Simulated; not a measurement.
# GeH4OS2: the cost of one run

Computed with an electronic-structure code, driven from Python. Level of theory: Hartree-Fock/6-31G*.

### Step 1. The system

Bond lengths: O1–Ge2 1.735 Å, Ge2–S3 2.204 Å, S3–S4 2.083 Å, O1–H5 1.045 Å, Ge2–H6 1.565 Å, Ge2–H7 1.560 Å, S4–H8 1.439 Å. Angles: O1–Ge2–S3 107.6°, O1–Ge2–H6 110.4°, O1–Ge2–H7 110.8°, S3–Ge2–H6 110.3°, S3–Ge2–H7 109.4°, H6–Ge2–H7 108.4°, Ge2–O1–H5 105.4°, Ge2–S3–S4 93.3°, S3–S4–H8 89.9°.

The script holds or builds the structure itself.

### Step 2. Script

Contents of bde.py:

```python
"""Cost of removing each kind of hydrogen from GeH4OS2, fragments frozen."""

import dft as az


def energy(molecule, charge=0, unpaired=0):
    calc = (
        molecule.calculation()
        .basis(gaussian="6-31G*")
        .functional("hf")
    )
    if charge:
        calc = calc.charge(charge)
    if unpaired:
        calc = calc.spin("collinear", total=unpaired)
    report = calc.run(threads=1, pin="off").report
    if report["published_state_doubts"]:
        print("  doubts:", report["published_state_doubts"])
    return report["free_energy_ev"]

def without(molecule, index):
    rest = az.Crystal.molecule()
    for i, site in enumerate(molecule.cartesian_sites):
        if i != index:
            rest = rest.atom(site.symbol, site.position_ang)
    return rest

geometry_ang = [
    ("O", (-1.2836, 0.7382, -0.1068)),
    ("Ge", (0.436, 0.7294, 0.1228)),
    ("S", (0.958, -1.1401, 1.1675)),
    ("S", (0.3709, -2.3392, -0.4309)),
    ("H", (-1.4869, 1.6112, -0.6444)),
    ("H", (0.8783, 1.9674, 0.9728)),
    ("H", (1.1795, 0.782, -1.2481)),
    ("H", (-0.96, -2.406, 0.1114)),
]
molecule = az.Crystal.molecule()
for symbol, xyz in geometry_ang:
    molecule = molecule.atom(symbol, xyz)

whole = energy(molecule, 0)
hydrogen = energy(az.Crystal.molecule().atom("H", (0, 0, 0)), 0, 1)
print(f"E(molecule) = {whole:.5f} eV, E(H) = {hydrogen:.5f} eV")
for index in [4, 6, 7]:
    radical = energy(without(molecule, index), 0, 1)
    print(f"H{index}: homolysis {(radical + hydrogen - whole):.3f} eV")
```

### Step 3. What the engine is handed

The package turns the script's settings into the engine's input (first run):

```yaml
crystal:
  periodic: [false, false, false]
  atoms:
    - { symbol: O, position_ang: [-1.2836, 0.7382, -0.1068] }
    - { symbol: Ge, position_ang: [0.436, 0.7294, 0.1228] }
    - { symbol: S, position_ang: [0.958, -1.1401, 1.1675] }
    - { symbol: S, position_ang: [0.3709, -2.3392, -0.4309] }
    - { symbol: H, position_ang: [-1.4869, 1.6112, -0.6444] }
    - { symbol: H, position_ang: [0.8783, 1.9674, 0.9728] }
    - { symbol: H, position_ang: [1.1795, 0.782, -1.2481] }
    - { symbol: H, position_ang: [-0.96, -2.406, 0.1114] }
basis:
  gaussian:
    orbitals: "6-31G*"
hamiltonian:
  xc: hf
```

### Step 4. Launch

On the command line:

```sh
$ python bde.py
```

What time and memory should one allow on 1 thread of AMD EPYC 7R43 (Zen 3), shared host?

About 33 s, with a peak of 0.39 GiB.
